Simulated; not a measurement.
# C2H5NSi (SMILES C[SiH2]C#N): wB97M-V/cc-pVDZ

What is the electronic atomisation energy of C2H5NSi at wB97M-V/cc-pVDZ? 

The calculation is run with an electronic-structure code.

59 further runs of the same task are left out: 1 that didn't finish, 58 set aside as unsound or not needed.

## Step 1: The molecule

C2H5NSi has 9 atoms, charge 0, and is taken as a singlet. SMILES: `C[SiH2]C#N`. The shape is that of a PBE0-D4/def2-TZVP optimisation.

Bond lengths: C1–Si2 1.859 Å, Si2–C3 1.855 Å, C3–N4 1.152 Å, C1–H5 1.092 Å, C1–H6 1.092 Å, C1–H7 1.092 Å, Si2–H8 1.482 Å, Si2–H9 1.482 Å. Some angles: C1–Si2–C3 108.8°, Si2–C3–N4 178.8°, C1–Si2–H8 112.7°, C1–Si2–H9 112.7°, C3–Si2–H8 106.1°, C3–Si2–H9 106.1°, Si2–C1–H5 110.7°, Si2–C1–H6 110.7°, Si2–C1–H7 110.1°, H8–Si2–H9 110.0°.

## Step 2: The energy at wB97M-V/cc-pVDZ

Contents of run.yaml:

```yaml
basis:
  gaussian:
    orbitals: cc-pVDZ
crystal:
  periodic: [false, false, false]
  atoms:
    - {symbol: C, position_ang: [-0.672000, 0.931100, -0.497500]}
    - {symbol: Si, position_ang: [-0.146800, -0.554600, 0.488300]}
    - {symbol: C, position_ang: [1.638300, -0.910100, 0.129800]}
    - {symbol: N, position_ang: [2.747300, -1.112400, -0.107600]}
    - {symbol: H, position_ang: [-0.554100, 0.746100, -1.566800]}
    - {symbol: H, position_ang: [-0.072800, 1.803400, -0.229800]}
    - {symbol: H, position_ang: [-1.721900, 1.160400, -0.300900]}
    - {symbol: H, position_ang: [-0.893300, -1.779400, 0.117000]}
    - {symbol: H, position_ang: [-0.236400, -0.330800, 1.950300]}
hamiltonian:
  xc: {name: wB97M-V}
accuracy: high
output:
  orbitals: {seedname: orbitals}
```

Command:

```bash
dft run run.yaml --threads 1 --pin off --max-ram 3480MiB --events-out events.jsonl --progress --plain --runs-dir runs
```

Output:

```text
Warning: RAYON_NUM_THREADS=1 ignored (pool sized by the plan → 1); use --threads N
Functional definition: wB97M-V
  name "wB97M-V"
  parameter omega = 0.3/bohr
  parameter cx = 0.15
  parameter cx01 = 1.007
  parameter cx10 = 0.259
  parameter css00 = 0.443
  parameter css04 = -1.437
  parameter css10 = -4.535
  parameter css20 = -3.390
  parameter css43 = 4.278
  parameter cos00 = 1.000
  parameter cos10 = 1.358
  parameter cos20 = 2.924
  parameter cos21 = -8.812
  parameter cos60 = -1.390
  parameter cos61 = 9.142
  parameter b = 6.0
  parameter c = 0.01
  gx(w, u) = 1 - cx + cx01*u + cx10*w
  gss(w, u) = css00 + css04*u^4 + css10*w + css20*w^2 + css43*w^4*u^3
  gos(w, u) = cos00 + cos10*w + (cos20 + cos21*u)*w^2 + (cos60 + cos61*u)*w^6
  exchange = spin_sum(e_x_unif_sr(omega)*gx(b97_w, b97_u_x)) + cx*exact_x_sr(omega) + exact_x_lr(omega)
  correlation = spin_sum(e_c_pw_mod_same_spin*gss(b97_w, b97_u_same))
      + integral(e_c_pw_mod_opposite_spin*gos(b97_w_opposite, b97_u_opposite)) + vv10(b, c)
1991 factors; integrals over basis functions are off by at most 3.9e-9 eV
378 factors; integrals over basis functions are off by at most 2.3e-9 eV
mean field evaluation 1: about -11516.7492 eV, gradient 4.1e1 eV
mean field evaluation 2: about -11516.4417 eV, gradient 4.5e1 eV
mean field evaluation 4: about -11520.6783 eV, gradient 1.9e0 eV
mean field evaluation 8: about -11520.8177 eV, gradient 7.8e-2 eV
mean field evaluation 16: about -11520.8177 eV, gradient 2.8e-5 eV
mean field -11520.81774417 eV, -423.3822430076 hartree, gradient 4.0e-8 eV, S^2 0.000000; 0 other end points of the search recorded, 0 dependent functions left out
reference -11520.81774835 eV, -423.3822431610 hartree; 19, 19 occupied and 66, 66 virtual orbitals, 1991 factors
Total energy: -11520.81774835 eV, -423.3822431610 hartree
```

Run time: 19 s. Hardware: 1 thread of AMD EPYC 9R45 (Zen 5), shared host; peak memory 0.55 GiB.

## Step 3: The C atom, same level

Contents of input.yaml:

```yaml
crystal:
  periodic: [false, false, false]
  atoms:
    - symbol: C
      position_ang: [0.000000, 0.000000, 0.000000]
basis:
  gaussian: {orbitals: cc-pVDZ}
magnetization: {spin_polarized: true, initial_magnetization: 2}
hamiltonian: {xc: {name: wB97M-V}}
accuracy: high
```

Command:

```bash
dft run input.yaml --threads 1 --pin off --max-ram 3480MiB --events-out events.jsonl --progress --plain --runs-dir runs
```

Output:

```text
Warning: RAYON_NUM_THREADS=1 ignored (pool sized by the plan → 1); use --threads N
[... 19 set-up lines as earlier in the session ...]
  gx(w, u) = 1 - cx + cx01*u + cx10*w
  gss(w, u) = css00 + css04*u^4 + css10*w + css20*w^2 + css43*w^4*u^3
  gos(w, u) = cos00 + cos10*w + (cos20 + cos21*u)*w^2 + (cos60 + cos61*u)*w^6
[... 2 set-up lines as earlier in the session ...]
      + integral(e_c_pw_mod_opposite_spin*gos(b97_w_opposite, b97_u_opposite)) + vv10(b, c)
96 factors; integrals over basis functions are off by at most 2.2e-9 eV
60 factors; integrals over basis functions are off by at most 6.3e-10 eV
mean field evaluation 1: about -1029.5905 eV, gradient 2.4e0 eV
mean field evaluation 2: about -1029.6314 eV, gradient 5.0e-1 eV
mean field evaluation 4: about -1029.6356 eV, gradient 8.9e-2 eV
mean field evaluation 8: about -1029.6357 eV, gradient 4.3e-5 eV
mean field -1029.63570268 eV, -37.8384141614 hartree, gradient 1.9e-8 eV, S^2 2.001367; 0 other end points of the search recorded, 0 dependent functions left out
reference -1029.63570448 eV, -37.8384142276 hartree; 4, 2 occupied and 10, 12 virtual orbitals, 96 factors
Total energy: -1029.63570448 eV, -37.8384142276 hartree
```

Run time: 0.62 s. Hardware: 1 thread of AMD EPYC 9R45 (Zen 5), shared host; peak memory 0.17 GiB.

## Step 4: The H atom at the same level

Contents of job.yaml:

```yaml
crystal:
  periodic: [false, false, false]
  atoms:
    - {symbol: H, position_ang: [0.000000, 0.000000, 0.000000]}
basis:
  gaussian: {orbitals: cc-pVDZ}
magnetization: {spin_polarized: true, initial_magnetization: 1}
hamiltonian: {xc: {name: wB97M-V}}
accuracy: high
```

Command:

```bash
dft run job.yaml --threads 1 --pin off --max-ram 3480MiB --events-out events.jsonl --progress --plain --runs-dir runs
```

Output:

```text
Warning: RAYON_NUM_THREADS=1 ignored (pool sized by the plan → 1); use --threads N
[... 19 set-up lines as earlier in the session ...]
  gx(w, u) = 1 - cx + cx01*u + cx10*w
  gss(w, u) = css00 + css04*u^4 + css10*w + css20*w^2 + css43*w^4*u^3
  gos(w, u) = cos00 + cos10*w + (cos20 + cos21*u)*w^2 + (cos60 + cos61*u)*w^6
[... 2 set-up lines as earlier in the session ...]
      + integral(e_c_pw_mod_opposite_spin*gos(b97_w_opposite, b97_u_opposite)) + vv10(b, c)
15 factors; integrals over basis functions are off by at most 4.6e-8 eV
15 factors; integrals over basis functions are off by at most 9.8e-10 eV
mean field evaluation 1: about -13.3773 eV, gradient 3.5e-1 eV
mean field evaluation 2: about -13.3784 eV, gradient 3.8e-1 eV
mean field evaluation 4: about -13.3801 eV, gradient 7.4e-5 eV
mean field evaluation 8: about -13.3801 eV, gradient 3.3e-9 eV
mean field -13.38010900 eV, -0.4917099363 hartree, gradient 8.8e-9 eV, S^2 0.750000; 0 other end points of the search recorded, 0 dependent functions left out
reference -13.38011109 eV, -0.4917100131 hartree; 1, 0 occupied and 4, 5 virtual orbitals, 15 factors
Total energy: -13.38011109 eV, -0.4917100131 hartree
```

It took 0.24 s on 1 thread of AMD EPYC 9R45 (Zen 5), shared host.

## Step 5: The N atom

Contents of input.yaml:

```yaml
crystal:
  periodic: [false, false, false]
  atoms:
    - {symbol: "N", position_ang: [0.000000, 0.000000, 0.000000]}
basis:
  gaussian:
    orbitals: cc-pVDZ
total_charge: 0
magnetization:
  spin_polarized: true
  initial_magnetization: 3
hamiltonian:
  xc: {name: wB97M-V}
accuracy: high
```

Run the same way, it converges to -54.57734 Eh (log not shown).

## Step 6: The Si atom, same level

Contents of run.yaml:

```yaml
basis:
  gaussian: {orbitals: cc-pVDZ}
crystal:
  periodic: [false, false, false]
  atoms:
    - symbol: Si
      position_ang: [0.000000, 0.000000, 0.000000]
accuracy: high
hamiltonian: {xc: {name: wB97M-V}}
magnetization: {spin_polarized: true, initial_magnetization: 2}
```

Run the same way, it converges to -289.35038 Eh (log not shown).

## Step 7: Results

Level: wB97M-V/cc-pVDZ.

| quantity | value |
| --- | --- |
| molecule: total energy | -423.38224 Eh |
| molecule: HOMO energy | -11.60 eV |
| molecule: LUMO energy | 1.93 eV |
| molecule: HOMO–LUMO gap | 13.53 eV |
| C atom: total energy | -37.83841 Eh |
| C atom: ⟨S²⟩ | 2.001 |
| H atom: total energy | -0.49171 Eh |
| H atom: ⟨S²⟩ | 0.750 |
| N atom: total energy | -54.57734 Eh |
| N atom: ⟨S²⟩ | 3.752 |
| Si atom: total energy | -289.35038 Eh |
| Si atom: ⟨S²⟩ | 2.001 |
| electronic atomisation energy | 35.896 eV |

**Reading.** Taking the molecule apart into free atoms costs 35.90 eV (828 kcal/mol), before zero-point energy and without spin-orbit coupling.
